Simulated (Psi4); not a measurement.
# GeBr2 (SMILES [Br][Ge][Br]), step by step

Aim: a series of 10 runs (PBE-D4/def2-SVP, PBE0-D4/def2-TZVP, PBE-D4/def2-TZVPP, r2SCAN-D4/def2-TZVPP, B3LYP-D4/def2-TZVPP, PBE0-D4/def2-TZVPP, wB97M-V/def2-TZVPP, CCSD(T)/def2-TZVPP, and more) of GeBr2. 

The calculation is run with Psi4 1.11.

### 1 The molecule

The species is GeBr2 (3 atoms), meant as a singlet with charge 0. SMILES: `[Br][Ge][Br]`. The shape comes from GFN2-xTB, rattled, which is rough for such elements, and wasn't checked as a minimum. The run starts from this shape.

Bond lengths: Br1–Ge2 2.375 Å, Ge2–Br3 2.371 Å. Angles: Br1–Ge2–Br3 99.3°.

### 2 A structure relaxation at PBE-D4/def2-SVP (density fitting) (run 1)

input.dat

```
memory 3300 MB

molecule {
  0 1
  Br    -0.267400     1.795340    -0.417234
  Ge    -0.906275    -0.398885     0.230266
  Br     1.212845    -1.457764     0.141301
  units angstrom
  symmetry c1
}

set scf_type df
set geom_maxiter 60
set max_force_g_convergence 0.0005

optimize('pbe-d4/def2-SVP')
```

Run with:

```sh
$ psi4 -n 2 input.dat output.dat
```

output.dat:

```text
Psi4 1.11 release

gradient() will perform analytic gradient computation.

   => Loading Basis Set <=

    Name: DEF2-SVP
    Role: ORBITAL
    Keyword: BASIS

   => PBE-D4(BJ,EEQ)ATM: Empirical Dispersion <=

        a1 =       0.385750
        a2 =       4.806885
       alp =      16.000000
        s6 =       1.000000
        s8 =       0.959481
        s9 =       1.000000
        ga =       3.000000
        gc =       2.000000
        wf =       6.000000

         ---------------------------------------------------------
                                   SCF
                              RKS Reference
                        2 Threads,   3147 MiB Core
         ---------------------------------------------------------

  ==> Geometry <==

    Molecular point group: c1
    Full point group: Cs

    Geometry (in Angstrom), charge = 0, multiplicity = 1:

       Center              X                  Y                   Z               Mass
    ------------   -----------------  -----------------  -----------------  -----------------
         BR           1.850010199743     0.304124754336    -0.000000000000    78.918337600000
         GE          -0.435456619249     0.951181386741    -0.000000000000    73.921177761000
         BR          -1.442126973390    -1.195076724568     0.000000000000    78.918337600000

  Running in c1 symmetry.

  Rotational constants: A =      0.14192  B =      0.03265  C =      0.02654 [cm^-1]
  Rotational constants: A =   4254.61690  B =    978.74463  C =    795.69955 [MHz]
  Nuclear repulsion =  678.727899615629667

  Charge       = 0
  Multiplicity = 1
  Electrons    = 102
  Nalpha       = 51
  Nbeta        = 51

  ==> Algorithm <==

  SCF Algorithm Type is DF.
  DIIS enabled.
  MOM disabled.
  Fractional occupation disabled.
  Guess Type is SAD.
  Energy threshold   = 1.00e-08
  Density threshold  = 1.00e-08
  Integral threshold = 1.00e-12

  ==> Primary Basis <==

  Basis Set: DEF2-SVP
    Blend: DEF2-SVP
    Number of shells: 36
    Number of basis functions: 96
    Number of Cartesian functions: 105
    Spherical Harmonics?: true
    Max angular momentum: 2

  ==> DFT Potential <==

   => LibXC <=

    Version 7.1.2

   => Composite Functional: PBE-D4BJEEQATM <=

    PBE GGA Exchange-Correlation Functional

    Deriv               =              1
    GGA                 =           TRUE
    Meta                =          FALSE

    Exchange Hybrid     =          FALSE
    MP2 Hybrid          =          FALSE

   => Exchange Functionals <=

    1.0000     XC_GGA_X_PBE

   => Correlation Functionals <=

    1.0000     XC_GGA_C_PBE

   => LibXC Density Thresholds  <==

    XC_GGA_C_PBE:  1.00E-12
    XC_GGA_X_PBE:  1.00E-15

   => Molecular Quadrature <=

    Radial Scheme          =       TREUTLER
    Pruning Scheme         =           NONE
    Nuclear Scheme         =       TREUTLER

    Blocking Scheme        =         OCTREE
    BS radius alpha        =              1
    Pruning alpha          =              1
    Radial Points          =             75
    Spherical Points       =            302
    Total Points           =          62436
    Total Blocks           =            551
    Max Points             =            255
    Max Functions          =             85
    Weights Tolerance      =       1.00E-15

   => Loading Basis Set <=

    Name: (DEF2-SVP AUX)
    Role: JKFIT
    Keyword: DF_BASIS_SCF

  ==> Integral Setup <==

  DFHelper Memory: AOs need 0.056 GiB; user supplied 2.196 GiB.
  SCF_SUBTYPE=INCORE selected. In-core MEM_DF algorithm will be used.
  Using in-core AOs.

  ==> MemDFJK: Density-Fitted J/K Matrices <==

    J tasked:                   Yes
    K tasked:                    No
    wK tasked:                   No
    Memory [MiB]:              2248
    Algorithm:                 Core
    Schwarz Cutoff:           1E-12
    Mask sparsity (%):      11.3932
    Fitting Condition:        1E-10

   => Auxiliary Basis Set <=

  Basis Set: (DEF2-SVP AUX)
    Blend: DEF2-UNIVERSAL-JKFIT
    Number of shells: 180
    Number of basis functions: 798
    Number of Cartesian functions: 1113
    Spherical Harmonics?: true
    Max angular momentum: 5

  Cached 100.0% of DFT collocation blocks in 0.109 [GiB].

  Minimum eigenvalue in the overlap matrix is 1.5284331898E-02.
  Reciprocal condition number of the overlap matrix is 4.6993546631E-03.
    Using symmetric orthogonalization.

  ==> Pre-Iterations <==

  SCF Guess: Superposition of Atomic Densities via on-the-fly atomic UHF (no occupation information).

   -------------------------
    Irrep   Nso     Nmo
   -------------------------
     A         96      96
   -------------------------
    Total      96      96
   -------------------------

  ==> Iterations <==

                           Total Energy        Delta E     RMS |[F,P]|

[... 1 line left out ...]
   @DF-RKS iter   1: -7221.64543571147897   -4.35444e+00   3.18747e-02 DIIS/ADIIS
[... 1 line left out ...]
   @DF-RKS iter   3: -7223.35026687255049   -4.78051e+00   8.01198e-03 DIIS/ADIIS
[... 1 line left out ...]
   @DF-RKS iter   5: -7223.42037290545613   -3.43064e-02   1.66059e-03 DIIS/ADIIS
[... 1 line left out ...]
   @DF-RKS iter   7: -7223.44188636363197   -3.12032e-05   3.22491e-05 DIIS
[... 1 line left out ...]
   @DF-RKS iter   9: -7223.44189298228775   -4.87552e-07   4.82244e-06 DIIS
[... 1 line left out ...]
   @DF-RKS iter  11: -7223.44189313687912   -2.18279e-09   2.61963e-07 DIIS
[... 1 line left out ...]
   @DF-RKS iter  13: -7223.44189313724382   -2.72848e-12   3.23282e-09 DIIS
[... 26 lines left out ...]
    Final Occupation by Irrep:
[... 9 lines left out ...]
    Nuclear Repulsion Energy =            678.7278996156296671
[... 1 line left out ...]
    Two-Electron Energy =                3771.2155547400197975
[... 1 line left out ...]
    Empirical Dispersion Energy =          -0.0041761958718935
[... 1 line left out ...]
    Total Energy =                      -7223.4418931372438237
[... 15 lines left out ...]
 Dipole Y            :          2.0266021           -1.4088184            0.6177837
[... 72 lines left out ...]
    Weights Tolerance      =       1.00E-15
[... 41 lines left out ...]
	Measures of convergence in internal coordinates in au.
[... 6 lines left out ...]
	  Convergence Criteria              o    5.00e-04 *             o             o             o~
[... 131 lines left out ...]
                           Total Energy        Delta E     RMS |[F,P]|
[... 2 lines left out ...]
   @DF-RKS iter   1: -7223.44202324527032    1.01542e-03   3.88103e-05 DIIS
[... 1 line left out ...]
   @DF-RKS iter   3: -7223.44203564720192   -5.54779e-05   7.52481e-06 DIIS
[... 1 line left out ...]
   @DF-RKS iter   5: -7223.44203594799001   -4.61832e-08   1.45700e-06 DIIS
[... 1 line left out ...]
   @DF-RKS iter   7: -7223.44203596163425   -8.18545e-10   1.89350e-08 DIIS
[... 1 line left out ...]
  Energy and wave function converged.
[... 12 lines left out ...]
  @DF-RKS Final Energy: -7223.44203596164334
[... 4 lines left out ...]
    One-Electron Energy =              -11409.3823560468445066
[... 1 line left out ...]
    DFT Exchange-Correlation Energy =    -260.5845206012123754
[... 1 line left out ...]
    VV10 Nonlocal Energy =                  0.0000000000000000
[... 15 lines left out ...]
 Dipole X            :         -0.9036767            0.6298489           -0.2738279
[... 1 line left out ...]
 Dipole Z            :          0.0000000            0.0000000            0.0000000
[... 80 lines left out ...]
	                                 ==> Convergence Check <==
[... 6 lines left out ...]
	   Step    Total Energy     Delta E     Max Force     RMS Force      Max Disp      RMS Disp
[... 65 lines left out ...]
    Weights Tolerance      =       1.00E-15
[... 21 lines left out ...]
   @DF-RKS iter   0: -7223.44254621612708   -7.22344e+03   1.72689e-04
[... 1 line left out ...]
   @DF-RKS iter   2: -7223.44202906738428    6.29634e-06   3.41371e-05 DIIS
[... 1 line left out ...]
   @DF-RKS iter   4: -7223.44203725051921   -4.85870e-08   1.11279e-06 DIIS
[... 1 line left out ...]
   @DF-RKS iter   6: -7223.44203725718216   -1.11959e-09   1.64950e-07 DIIS
[... 1 line left out ...]
  Energy and wave function converged.
[... 1 line left out ...]
  ==> Post-Iterations <==

   Electrons on quadrature grid:
      Ntotal   =  101.9999890144 ; deviation = -1.099e-05

    Orbital Energies [Eh]
    ---------------------

    Doubly Occupied:

       1A   -480.939382     2A   -480.939366     3A   -397.073359
       4A    -61.780249     5A    -61.780232     6A    -55.709687
       7A    -55.709670     8A    -55.708317     9A    -55.708301
[... 13 lines of this table left out ...]
      49A     -0.267068    50A     -0.252909    51A     -0.244312

    Virtual:

      52A     -0.142076    53A     -0.055171    54A     -0.044491
      55A      0.105984    56A      0.222132    57A      0.248270
      58A      0.266910    59A      0.270582    60A      0.272467
[... 11 lines of this table left out ...]
      94A      3.417910    95A      3.489156    96A      3.522220

    Final Occupation by Irrep:
              A
    DOCC [    51 ]
    NA   [    51 ]
    NB   [    51 ]

  @DF-RKS Final Energy: -7223.44203725734860

   => Energetics <=

    Nuclear Repulsion Energy =            676.5297033725861411
    One-Electron Energy =              -11408.3536267831950681
    Two-Electron Energy =                3768.9708632695524102
    DFT Exchange-Correlation Energy =    -260.5848376347646536
    Empirical Dispersion Energy =          -0.0041394815272505
    VV10 Nonlocal Energy =                  0.0000000000000000
    Total Energy =                      -7223.4420372573486020

Computation Completed

Properties will be evaluated at   0.000000,   0.000000,   0.000000 [a0]

Properties computed using the SCF density matrix

 Multipole Moments:

 ------------------------------------------------------------------------------------
     Multipole            Electronic (a.u.)      Nuclear  (a.u.)        Total (a.u.)
 ------------------------------------------------------------------------------------

 L = 1.  Multiply by 2.5417464519 to convert [e a0] to [Debye]
 Dipole X            :         -0.8915706            0.6241946           -0.2673760
 Dipole Y            :          1.9566343           -1.3694815            0.5871528
 Dipole Z            :         -0.0000000            0.0000000           -0.0000000
 Magnitude           :                                                    0.6451654

 ------------------------------------------------------------------------------------

	total time  =         10 seconds =       0.17 minutes

         ------------------------------------------------------------
                                   SCF GRAD
         ------------------------------------------------------------

  ==> Geometry <==

    Molecular point group: c1
    Full point group: Cs

    Geometry (in Angstrom), charge = 0, multiplicity = 1:

       Center              X                  Y                   Z               Mass
    ------------   -----------------  -----------------  -----------------  -----------------
         BR           1.871631567285     0.330177255720    -0.000000000000    78.918337600000
         GE          -0.421432818439     0.924622599269    -0.000000000000    73.921177761000
         BR          -1.476884145665    -1.196252157967     0.000000000000    78.918337600000

  Nuclear repulsion =  676.529703372586141

   => Molecular Quadrature <=

    Radial Scheme          =       TREUTLER
    Pruning Scheme         =           NONE
    Nuclear Scheme         =       TREUTLER

    Blocking Scheme        =         OCTREE
    BS radius alpha        =              1
    Pruning alpha          =              1
    Radial Points          =             75
    Spherical Points       =            302
    Total Points           =          62417
    Total Blocks           =            552
    Max Points             =            256
    Max Functions          =             84
    Weights Tolerance      =       1.00E-15

  -Total Gradient:
     Atom            X                  Y                   Z
    ------   -----------------  -----------------  -----------------
       1       -0.000001014460    -0.000110649877     0.000000000000
       2        0.000062885677    -0.000094906255     0.000000000000
       3        0.000073815769    -0.000092549065    -0.000000000000

	total time  =          6 seconds =       0.10 minutes

    			-----------------------------------------

    			 OPTKING 3.0: for geometry optimizations

    			        with contributions from

    			-----------------------------------------

	                            ===> Fragment 1 <==

	 Z (Atomic Numbers)          Masses                          Geom
	      35.000000            78.918338          3.53687107  0.62394459 -0.00000000
	      32.000000            73.921178         -0.79639261  1.74728348 -0.00000000
	      35.000000            78.918338         -2.79090655 -2.26058896  0.00000000

	 - Coordinate -           - BOHR/RAD -       - ANG/DEG -
	 R(1,2)           =         4.476501           2.368862
	 R(2,3)           =         4.476732           2.368984
	 B(1,2,3)         =         1.778909         101.923973

	        --- Internal Coordinate Step in ANG or DEG, aJ/ANG or AJ/DEG ---
	-------------------------------------------------------------------------------
	           Coordinate      Previous         Force          Change          New
	           ----------      --------        ------          ------        ------
	               R(1,2)       2.36886        0.00035        0.00016       2.36903
	               R(2,3)       2.36898        0.00016        0.00007       2.36906
	             B(1,2,3)     101.92397        0.00001        0.03082     101.95479
	-------------------------------------------------------------------------------

	                                 ==> Convergence Check <==

	Measures of convergence in internal coordinates in au.

	Criteria marked as inactive (o), active & met (*), and active & unmet ( ).

	----------------------------------------------------------------------------------------------
	   Step    Total Energy     Delta E     Max Force     RMS Force      Max Disp      RMS Disp
	----------------------------------------------------------------------------------------------
	  Convergence Criteria              o    5.00e-04 *             o             o             o
	----------------------------------------------------------------------------------------------
	     3   -7223.44203726   -1.30e-06 o    1.01e-04 *    6.40e-05 o    5.38e-04 o    3.67e-04 o  ~
	----------------------------------------------------------------------------------------------

Next Geometry in Ang
	Fragment 1 (Ang)

	   Br   1.8720417113   0.3305040233  -0.0000000000
	   Ge  -0.4213457512   0.9243540204  -0.0000000000
	   Br  -1.4773813569  -1.1963103467   0.0000000000

    Final optimized geometry and variables:
    Molecular point group: c1
    Full point group: Cs

    Geometry (in Angstrom), charge = 0, multiplicity = 1:

    BR           1.871631567285     0.330177255720    -0.000000000000
    GE          -0.421432818439     0.924622599269    -0.000000000000
    BR          -1.476884145665    -1.196252157967     0.000000000000

    Psi4 run time: 0:01:01.10

[set-up sections that repeat, and orbital energies of the middle runs, are left out above]
```

On the terminal:

```text
Optimizer: Optimization complete!
```

Wall time 64 s (2 threads of AMD EPYC (Zen 3), shared host); peak memory 0.46 GiB.

Steps, from the record of the run:

| step | energy from the first frame kept (eV) | largest force (eV/Å) |
| --- | --- | --- |
| 0 | 0.0000 | 0.1828 |
| 1 | -0.0039 | 0.0497 |
| 2 | -0.0039 | 0.0061 |

After the run. Bond lengths: Br1–Ge2 2.369 Å, Ge2–Br3 2.369 Å. Angles: Br1–Ge2–Br3 101.9°.

(Part 1 of 3 ends here.)
